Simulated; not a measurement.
**10 HF in a periodic box: molecular dynamics**

Purpose: to see how the packed molecules move, order and perhaps react. The start is relaxed first. Runs: 300 steps of 0.5 fs under a Langevin thermostat at 700 K; 200 steps of 3 fs under a Langevin thermostat at 700 K. The molecules were packed at random to 0.752 g/cm³.

Method: DFT PBE+D3(BJ), plane waves, PAW, scalar-relativistic, no spin polarisation.

## 1. Starting point

The cell holds 20 atoms (F10H10): a = 7.617 Å, b = 7.617 Å, c = 7.617 Å, α = 90.00°, β = 90.00°, γ = 90.00°.

Its coordinates follow in the input file.

## 2. Relaxing the start

Contents of input.yaml:

```yaml
accuracy: low
crystal:
  lattice:
    - [7.617412, 0.0, 0.0]
    - [0.0, 7.617412, 0.0]
    - [0.0, 0.0, 7.617412]
  atoms:
    - { symbol: F, position: [0.4137565, 0.5015131, 0.2924329] }
    - { symbol: H, position: [0.3894714, 0.3832969, 0.3140155] }
    - { symbol: F, position: [0.4492742, 0.9636897, 0.596086] }
    - { symbol: H, position: [0.4604775, 0.9819071, 0.4753663] }
    - { symbol: F, position: [0.2263152, 0.0340215, 0.7542738] }
    - { symbol: H, position: [0.1674442, 0.0677719, 0.6521672] }
    - { symbol: F, position: [0.5977111, 0.4488044, 0.8307853] }
    - { symbol: H, position: [0.6192468, 0.5675349, 0.8524633] }
    - { symbol: F, position: [0.1121288, 0.753781, 0.2359772] }
    - { symbol: H, position: [0.1080841, 0.7517394, 0.1134614] }
    - { symbol: F, position: [0.946636, 0.4057872, 0.9563255] }
    - { symbol: H, position: [0.8980548, 0.3605378, 0.8532576] }
    - { symbol: F, position: [0.9298875, 0.7238137, 0.7039191] }
    - { symbol: H, position: [0.8236687, 0.6903368, 0.7551784] }
    - { symbol: F, position: [0.8099742, 0.0647889, 0.6323455] }
    - { symbol: H, position: [0.916505, 0.0992087, 0.6823166] }
    - { symbol: F, position: [0.598485, 0.7921121, 0.2250375] }
    - { symbol: H, position: [0.5882197, 0.7871681, 0.1029686] }
    - { symbol: F, position: [0.602672, 0.1475755, 0.2527298] }
    - { symbol: H, position: [0.6369859, 0.2336161, 0.1724165] }
basis:
  ecutwfc: 420.0
kpoints:
  mp_grid: { grid: [1, 1, 1] }
hamiltonian:
  xc: pbe
  dispersion: d3bj
scf:
  occupations: { method: fermi_dirac, width: 0.02 }
  lower_state_search: "off"
relax:
  f_tol: 0.3
  max_steps: 15
  adjacent_minimum: "off"
```

The run is started by

```bash
> dft run input.yaml --threads 1 --pin off --max-ram 3072MiB --backend cpu --events-out ev --progress --plain --runs-dir out
```

Output, cut to the lines that bear on the results:

```text
Warning: RAYON_NUM_THREADS=1 ignored (pool sized by the plan → 1); use --threads N
[...]
Pseudopotentials: kind: paw
Pseudopotential: F, paw, valence charge 7, recommended cutoff 420 eV (normal), F.paw
Pseudopotential: H, paw, valence charge 1, recommended cutoff 420 eV (normal), H.paw
Functional definition: PBE
[...]
Crystal: 20 atoms, lattice volume = 442.000 Å³
Basis set: ecut = 420 eV, 8709 PW (Γ), exchange–correlation on 108×108×108 points (8 copies of the dense FFT grid, shifted against one another)
Bands: 60, of which v1, the nominal top of the filled ones, is band 40 counted from 1 (39 counted from 0)
Symmetry: 1 space group operations
Space group: P1 (ITA 1), of the structure as read, at distance tolerance 7.6e-5 Å
k-points: 1
[...]
SCF iter   1: F=—  HF=-8241.840583 eV  |F-HF|=—  |Δ(HF+E_count)|=         —  Δρ=3.20e-3  dr2=7.40e-2  ethr=1.77e-3  ⟨swp⟩=6.0  Hψ=266  notcnv=0  defer=4
[...]
relax step   1: F+E_penalty+E_count = -8241.81615115 eV  Δ(F+E_penalty+E_count) = +0.000e0 eV  max|allowed force component| = 1.677e0 eV/Å  Δτ_max = 0.0000 Å  (6 SCF iters, dr2 threshold 1.00e-4 eV, accepted)
[...]
relax step   5: F+E_penalty+E_count = -8243.54218291 eV  Δ(F+E_penalty+E_count) = -3.580e-1 eV  max|allowed force component| = 1.641e0 eV/Å  Δτ_max = 0.1960 Å  (5 SCF iters, dr2 threshold 1.00e-4 eV, accepted)
[...]
relax step   6: F+E_penalty+E_count = -8243.75966444 eV  Δ(F+E_penalty+E_count) = -2.175e-1 eV  max|allowed force component| = 1.194e0 eV/Å  Δτ_max = 0.2000 Å  (6 SCF iters, dr2 threshold 1.00e-4 eV, accepted)
```

## 3. The output, continued: start relaxed

The log, continued:

```text
preconditioner: auto → Resta (q_TF=auto, 2.052 Å⁻¹)  ε∞=1.8  [insulator: Δε(μ)=6.408 eV  Ē_g=17.506 eV  σ=0.020 eV  W_gap=1.00  n_scr=80 (ndim 8)  ℏωp=15.8 eV  f_vac=0.537  D(μ)=0.00/eV (n_scr^D=0)  ε∞_Penn≈1.8  vacuum switching on, ρ_ref=2.2e-2 e/Å³]
relax step   7: F+E_penalty+E_count = -8244.04167591 eV  Δ(F+E_penalty+E_count) = -2.820e-1 eV  max|allowed force component| = 9.355e-1 eV/Å  Δτ_max = 0.1958 Å  (5 SCF iters, dr2 threshold 1.00e-4 eV, accepted)
preconditioner: auto → Resta (q_TF=auto, 2.052 Å⁻¹)  ε∞=1.8  [insulator: Δε(μ)=6.508 eV  Ē_g=17.603 eV  σ=0.020 eV  W_gap=1.00  n_scr=80 (ndim 8)  ℏωp=15.8 eV  f_vac=0.543  D(μ)=0.00/eV (n_scr^D=0)  ε∞_Penn≈1.8  vacuum switching on, ρ_ref=2.2e-2 e/Å³]
relax step   8: F+E_penalty+E_count = -8244.29424992 eV  Δ(F+E_penalty+E_count) = -2.526e-1 eV  max|allowed force component| = 1.238e0 eV/Å  Δτ_max = 0.1953 Å  (6 SCF iters, dr2 threshold 1.00e-4 eV, accepted)
preconditioner: auto → Resta (q_TF=auto, 2.052 Å⁻¹)  ε∞=1.8  [insulator: Δε(μ)=6.642 eV  Ē_g=17.730 eV  σ=0.020 eV  W_gap=1.00  n_scr=80 (ndim 8)  ℏωp=15.8 eV  f_vac=0.548  D(μ)=0.00/eV (n_scr^D=0)  ε∞_Penn≈1.8  vacuum switching on, ρ_ref=2.3e-2 e/Å³]
relax step   9: F+E_penalty+E_count = -8244.57371681 eV  Δ(F+E_penalty+E_count) = -2.795e-1 eV  max|allowed force component| = 9.012e-1 eV/Å  Δτ_max = 0.1991 Å  (6 SCF iters, dr2 threshold 1.00e-4 eV, accepted)
preconditioner: auto → Resta (q_TF=auto, 2.052 Å⁻¹)  ε∞=1.8  [insulator: Δε(μ)=6.757 eV  Ē_g=17.848 eV  σ=0.020 eV  W_gap=1.00  n_scr=80 (ndim 8)  ℏωp=15.8 eV  f_vac=0.555  D(μ)=0.00/eV (n_scr^D=0)  ε∞_Penn≈1.8  vacuum switching on, ρ_ref=2.3e-2 e/Å³]
relax step  10: F+E_penalty+E_count = -8244.82193925 eV  Δ(F+E_penalty+E_count) = -2.482e-1 eV  max|allowed force component| = 7.558e-1 eV/Å  Δτ_max = 0.1949 Å  (5 SCF iters, dr2 threshold 1.00e-4 eV, accepted)
preconditioner: auto → Resta (q_TF=auto, 2.052 Å⁻¹)  ε∞=1.8  [insulator: Δε(μ)=6.824 eV  Ē_g=17.963 eV  σ=0.020 eV  W_gap=1.00  n_scr=80 (ndim 8)  ℏωp=15.8 eV  f_vac=0.559  D(μ)=0.00/eV (n_scr^D=0)  ε∞_Penn≈1.8  vacuum switching on, ρ_ref=2.3e-2 e/Å³]
relax step  11: F+E_penalty+E_count = -8245.02972950 eV  Δ(F+E_penalty+E_count) = -2.078e-1 eV  max|allowed force component| = 9.589e-1 eV/Å  Δτ_max = 0.1965 Å  (5 SCF iters, dr2 threshold 1.00e-4 eV, accepted)
preconditioner: auto → Resta (q_TF=auto, 2.052 Å⁻¹)  ε∞=1.8  [insulator: Δε(μ)=6.864 eV  Ē_g=18.080 eV  σ=0.020 eV  W_gap=1.00  n_scr=80 (ndim 8)  ℏωp=15.8 eV  f_vac=0.563  D(μ)=0.00/eV (n_scr^D=0)  ε∞_Penn≈1.8  vacuum switching on, ρ_ref=2.4e-2 e/Å³]
relax step  12: F+E_penalty+E_count = -8245.23440497 eV  Δ(F+E_penalty+E_count) = -2.047e-1 eV  max|allowed force component| = 9.310e-1 eV/Å  Δτ_max = 0.1950 Å  (6 SCF iters, dr2 threshold 1.00e-4 eV, accepted)
preconditioner: auto → Resta (q_TF=auto, 2.052 Å⁻¹)  ε∞=1.8  [insulator: Δε(μ)=6.919 eV  Ē_g=18.199 eV  σ=0.020 eV  W_gap=1.00  n_scr=80 (ndim 8)  ℏωp=15.8 eV  f_vac=0.567  D(μ)=0.00/eV (n_scr^D=0)  ε∞_Penn≈1.8  vacuum switching on, ρ_ref=2.4e-2 e/Å³]
relax step  13: F+E_penalty+E_count = -8245.41657296 eV  Δ(F+E_penalty+E_count) = -1.822e-1 eV  max|allowed force component| = 2.787e-1 eV/Å  Δτ_max = 0.1953 Å  (5 SCF iters, dr2 threshold 1.00e-4 eV, accepted)
preconditioner: auto → Resta (q_TF=auto, 2.052 Å⁻¹)  ε∞=1.8  [insulator: Δε(μ)=6.896 eV  Ē_g=18.201 eV  σ=0.020 eV  W_gap=1.00  n_scr=80 (ndim 8)  ℏωp=15.8 eV  f_vac=0.566  D(μ)=0.00/eV (n_scr^D=0)  ε∞_Penn≈1.8  vacuum switching on, ρ_ref=2.4e-2 e/Å³]
relax step  14: F+E_penalty+E_count = -8245.41657724 eV  Δ(F+E_penalty+E_count) = -4.278e-6 eV  max|allowed force component| = 2.813e-1 eV/Å  Δτ_max = 0.0000 Å  (4 SCF iters, accepted)
Free energy (F): -8245.416577 eV
Harris-Foulkes:  -8245.416577 eV  (|F-HF|=1.36e-9)
Internal energy: -8245.416577 eV  (E = F + TS)
E sigma→0 (E₀):  -8245.416577 eV
Fermi energy:    -3.397228 eV
--- Per-component energies (eV) ---
  E_band       = -1105.789445
[...]
  E_kinetic    = 2185.405629
  E_local      = -10361.718982  (includes V_loc(G=0)·N_el)
  E_nonlocal   = 749.889839
  E_hartree    = 4056.703846
  E_xc         = -876.989355
  E_vxc        = -1124.378117  (∫ρ·V_xc dr)
  E_paw        = -2011.596718  (= ΣΔE_a)
  E_vpaw       = -668.406065  (= ΣTr[D̂ρ^β])
  E_aug_tail   = 0.009576  (compensation charges beyond the density's cutoff)
  E_ewald      = -1986.838445
  E_disp       = -0.281968  (pairwise vdW)
  E_smearing   = -0.000000  (= −TS)
  E_closure    = 0.000000  (closes the sum)
  Σ components = -8245.416577   (vs F -8245.416577, Δ=0.00e0)
--- Forces (eV/Å), atoms counted from 1 ---
  atom   1  F      0.17599907    -0.15752648    -0.15732957
  atom   2  H     -0.05350335     0.16288657    -0.16277171
  atom   3  F     -0.06731836    -0.00994693     0.04476392
  atom   4  H     -0.00865520    -0.01211979    -0.05824584
  atom   5  F     -0.10908270     0.03572126     0.03233729
  atom   6  H      0.08956355    -0.05680133    -0.06035064
  atom   7  F     -0.06323150     0.04965758     0.15915903
  atom   8  H      0.03283586     0.00008863     0.01894412
  atom   9  F     -0.03117553    -0.02729832    -0.05844850
  atom  10  H     -0.02670070     0.06408778    -0.04744886
  atom  11  F     -0.06826849    -0.07953510     0.07472935
  atom  12  H      0.00598144    -0.05722725    -0.04701319
  atom  13  F     -0.01471213    -0.03746535     0.07657381
  atom  14  H     -0.05642645     0.00369150     0.11671662
  atom  15  F     -0.03941308     0.03329702     0.00831334
  atom  16  H      0.20411568    -0.04348549     0.02563885
  atom  17  F     -0.06563671     0.28127735    -0.11982688
  atom  18  H      0.05131871    -0.11131499     0.23672239
  atom  19  F     -0.10560698    -0.04354339     0.04269128
  atom  20  H      0.14991489     0.00556882    -0.12516927
  max |Σ_I F_I| component: 1.44e-5 eV/Å
--- Relaxed structure (14 steps of the walk, 14 accepted, 0 SCFs on fresh bases) ---
  F+E_penalty+E_count = -8245.41657724 eV   max|allowed force component| = 2.813e-1 eV/Å
  atoms:
    - { symbol: F, position: [0.42046350596678317, 0.4761424109553296, 0.1614313116097279] }
    - { symbol: H, position: [0.46903260059384694, 0.3673035835073482, 0.19892296439698248] }
    - { symbol: F, position: [0.4425851971774958, 0.9370046211788091, 0.5758380755197653] }
    - { symbol: H, position: [0.4790819031091546, 0.89860488646391, 0.46013257679384423] }
    - { symbol: F, position: [0.17422387788495852, 0.048681097319039364, 0.7304779805194768] }
    - { symbol: H, position: [0.2631228000867981, 0.002278452465029868, 0.65285062379077] }
    - { symbol: F, position: [0.5980545392794397, 0.5328083680585575, 0.8038378947740694] }
    - { symbol: H, position: [0.5385878697958287, 0.5317431991728403, 0.9130003613359533] }
    - { symbol: F, position: [0.11268545702442967, 0.809057111176267, 0.16714470689146477] }
    - { symbol: H, position: [0.07745080864604445, 0.7363099898152158, 0.07454601509542473] }
    - { symbol: F, position: [0.8452870824250087, 0.30773627119312325, 1.0155915821069568] }
    - { symbol: H, position: [0.8562822258024405, 0.2524320377998844, 0.8987119502330437] }
    - { symbol: F, position: [0.9130277494341347, 0.7115074543289045, 0.7804988602148945] }
    - { symbol: H, position: [0.8051030355719322, 0.6505226825662856, 0.7742188810791797] }
    - { symbol: F, position: [0.8660130200799167, 0.16186805130272838, 0.7302459087810914] }
    - { symbol: H, position: [0.9790972196783395, 0.105718418178127, 0.7140791772856713] }
    - { symbol: F, position: [0.5618906423332665, 0.855015743171817, 0.2778277704660432] }
    - { symbol: H, position: [0.5777429802911609, 0.9658915498227872, 0.21924756783003846] }
    - { symbol: F, position: [0.6071086344111127, 0.18069446757099356, 0.18611190237031006] }
    - { symbol: H, position: [0.7081574504079066, 0.22768440395300196, 0.11880788890529123] }
```

Run time: 23 s. Hardware: 1 thread of Intel Xeon Platinum 8375C at 2.90GHz (Ice Lake), shared host; peak memory 0.6 GiB.

Step by step:

```
step  energy from step 1 (eV/cell)  largest force component (eV/Å)
   1                        0.0000                          1.6767
   2                       -0.5518                          1.4936
   3                       -0.9190                          3.1941
   4                       -1.3681                          2.9063
   5                       -1.7260                          1.6409
   6                       -1.9435                          1.1944
   7                       -2.2255                          0.9355
   8                       -2.4781                          1.2384
   9                       -2.7576                          0.9012
  10                       -3.0058                          0.7558
  11                       -3.2136                          0.9589
  12                       -3.4183                          0.9310
  13                       -3.6004                          0.2787
  14                       -3.6004                          0.2813
```

Step 1 is the start. Step 14 solves the same geometry again.

Largest move: H18, 1.63 Å.

## 4. Run 1

300 steps of 0.5 fs under a Langevin thermostat at 700 K, from the relaxed start.

Contents of input.yaml:

```yaml
accuracy: low
crystal:
  lattice:
    - [7.617412, 0.0, 0.0]
    - [0.0, 7.617412, 0.0]
    - [0.0, 0.0, 7.617412]
  atoms:
    - { symbol: F, position: [0.42046351, 0.47614241, 0.16143131] }
    - { symbol: H, position: [0.4690326, 0.36730358, 0.19892296] }
    - { symbol: F, position: [0.4425852, 0.93700462, 0.57583808] }
    - { symbol: H, position: [0.4790819, 0.89860489, 0.46013258] }
    - { symbol: F, position: [0.17422388, 0.0486811, 0.73047798] }
    - { symbol: H, position: [0.2631228, 0.00227845, 0.65285062] }
    - { symbol: F, position: [0.59805454, 0.53280837, 0.80383789] }
    - { symbol: H, position: [0.53858787, 0.5317432, 0.91300036] }
    - { symbol: F, position: [0.11268546, 0.80905711, 0.16714471] }
    - { symbol: H, position: [0.07745081, 0.73630999, 0.07454602] }
    - { symbol: F, position: [0.84528708, 0.30773627, 1.01559158] }
    - { symbol: H, position: [0.85628223, 0.25243204, 0.89871195] }
    - { symbol: F, position: [0.91302775, 0.71150745, 0.78049886] }
    - { symbol: H, position: [0.80510304, 0.65052268, 0.77421888] }
    - { symbol: F, position: [0.86601302, 0.16186805, 0.73024591] }
    - { symbol: H, position: [0.97909722, 0.10571842, 0.71407918] }
    - { symbol: F, position: [0.56189064, 0.85501574, 0.27782777] }
    - { symbol: H, position: [0.57774298, 0.96589155, 0.21924757] }
    - { symbol: F, position: [0.60710863, 0.18069447, 0.1861119] }
    - { symbol: H, position: [0.70815745, 0.2276844, 0.11880789] }
basis:
  ecutwfc: 420.0
kpoints:
  mp_grid: { grid: [1, 1, 1] }
hamiltonian:
  xc: pbe
  dispersion: d3bj
scf:
  occupations: { method: fermi_dirac, width: 0.02 }
  lower_state_search: "off"
md:
  timestep: 0.5
  n_steps: 300
  ensemble: nvt_langevin
  temperature: 700.0
  initial_velocities: maxwell_boltzmann
  seed: 775066
  friction: 0.02
```

The run is started by

```bash
> dft run input.yaml --threads 1 --pin off --max-ram 3072MiB --backend cpu --events-out ev --progress --plain --runs-dir out
```

Output, cut to the lines that bear on the results:

```text
Warning: md: disabling space-group detection — thermal motion breaks the input geometry's symmetry, so no spatial operation reduces the k-mesh or symmetrises the density; time reversal is kept, so that k and −k are solved as one point where they differ and the mesh holds both, and exact [...]
Warning: RAYON_NUM_THREADS=1 ignored (pool sized by the plan → 1); use --threads N
[...]
[... 4 set-up lines as earlier in the session ...]
[...]
md step     2: t =     1.00 fs  T =   551.2 K  F+E_penalty+E_count = -8245.24764249 eV  E_kin = 1.424935 eV  (7 SCF iters)
[...]
md step     4: t =     2.00 fs  T =   449.1 K  F+E_penalty+E_count = -8245.05696069 eV  E_kin = 1.161029 eV  (7 SCF iters)
[...]
md step     6: t =     3.00 fs  T =   505.4 K  F+E_penalty+E_count = -8245.14899733 eV  E_kin = 1.306553 eV  (6 SCF iters)
[...]
md step     8: t =     4.00 fs  T =   546.5 K  F+E_penalty+E_count = -8245.27241447 eV  E_kin = 1.412739 eV  (6 SCF iters)
md step     9: t =     4.50 fs  T =   556.4 K  F+E_penalty+E_count = -8245.25117370 eV  E_kin = 1.438337 eV  (5 SCF iters)
```

## 5. The output, continued: dynamics from the start

Output, continued, cut to the lines that bear on the results:

```text
md step    10: t =     5.00 fs  T =   546.4 K  F+E_penalty+E_count = -8245.17279422 eV  E_kin = 1.412660 eV  (7 SCF iters)
[...]
md step    25: t =    12.50 fs  T =   479.0 K  F+E_penalty+E_count = -8244.81230257 eV  E_kin = 1.238381 eV  (5 SCF iters)
[...]
md step    40: t =    20.00 fs  T =   469.0 K  F+E_penalty+E_count = -8244.63742150 eV  E_kin = 1.212504 eV  (7 SCF iters)
[...]
  atom   3  F     -0.19575552     0.01817745     0.94440890
  atom   4  H     -0.21481131     0.01028067    -0.93825830
  atom   5  F      1.31306476    -0.34258563     0.22256632
  atom   6  H     -1.11871460     0.25679732    -0.43658891
  atom   7  F      0.20062525     0.01395740    -0.31201491
  atom   8  H     -0.26689662    -0.05454556     0.64505431
[...]
--- MD trajectory: 300 steps, t = 0.0 → 150.0 fs ---
  final state: T = 582.4 K   F+E_penalty+E_count = -8244.67291729 eV   E_kin = 1.505538 eV
```

It took 7.8 min on 1 thread of Intel Xeon Platinum 8375C at 2.90GHz (Ice Lake), shared host; peak memory 0.65 GiB.

## 6. What the atoms did

One step in 22; energies are changes from step 0; msd is the mean square displacement from the start, the centre of mass held:

```
time (fs)  T (K)  potential energy change (meV/atom)  msd H (Å²)  msd F (Å²)
      0.0    665                                 0.0       0.000       0.000
     11.0    465                                28.5       0.056       0.009
     22.0    401                                34.6       0.083       0.032
     33.0    448                                37.2       0.104       0.060
     44.0    440                                46.1       0.197       0.100
     55.0    594                                34.3       0.291       0.145
     66.0    405                                57.4       0.376       0.200
     77.0    515                                54.6       0.483       0.251
     88.0    582                                64.2       0.567       0.298
     99.0    469                                59.8       0.578       0.343
    110.0    516                                60.5       0.643       0.378
    121.0    483                                53.7       0.772       0.403
    132.0    579                                48.5       1.000       0.415
    143.0    551                                33.8       1.261       0.441
    150.0    582                                37.2       1.369       0.474
```

time (fs), T (K) and a bar:
```
      0.0        665 ###########################
      6.5        442 
     13.0        481 #####
     19.5        447 #
     26.0        440 
     32.5        446 #
     39.0        496 #######
     45.5        446 #
     52.0        548 #############
     58.5        569 ###############
     65.0        446 #
     71.5        536 ###########
     78.5        542 ############
     85.0        694 ##############################
     91.5        515 #########
     98.0        494 ######
    104.5        486 #####
    111.0        492 ######
    117.5        462 ###
    124.0        441 
    130.5        607 ####################
    137.0        495 ######
    143.5        566 ###############
    150.0        582 #################
```

Pair distribution over the second half of the run:

```
r (Å)  g F–F  g F–H  g H–H
 0.68   0.00   0.00   0.00
 0.84   0.00   6.73   0.00
 1.00   0.00  16.75   0.00
 1.16   0.00   0.42   0.00
 1.32   0.00   0.48   0.00
 1.48   0.00   2.03   0.00
 1.64   0.00   1.65   0.03
 1.80   0.00   0.65   0.59
 1.96   0.00   0.98   1.39
 2.12   0.00   0.65   2.68
 2.28   0.29   0.22   1.24
 2.44   2.29   0.18   0.83
 2.60   2.40   0.24   1.12
 2.76   1.13   0.62   0.81
 2.92   1.11   0.88   0.42
 3.08   0.60   1.01   0.64
 3.24   0.59   0.88   0.82
 3.40   0.63   0.84   0.73
 3.56   0.64   0.96   0.72
 3.72   1.28   1.25   0.99
```

First peaks of g(r) (not always the tallest), and, where a minimum follows, the mean number of second-named atoms round a first-named one up to the next minimum:

```
pair  peak (Å)  height  minimum (Å)  neighbours
 F–F      2.52     2.6         3.08         2.2
 F–H      0.92    18.0         1.24         1.0
 H–H      2.12     2.7         2.92         1.9
```

(Part 1 of 3 ends here.)
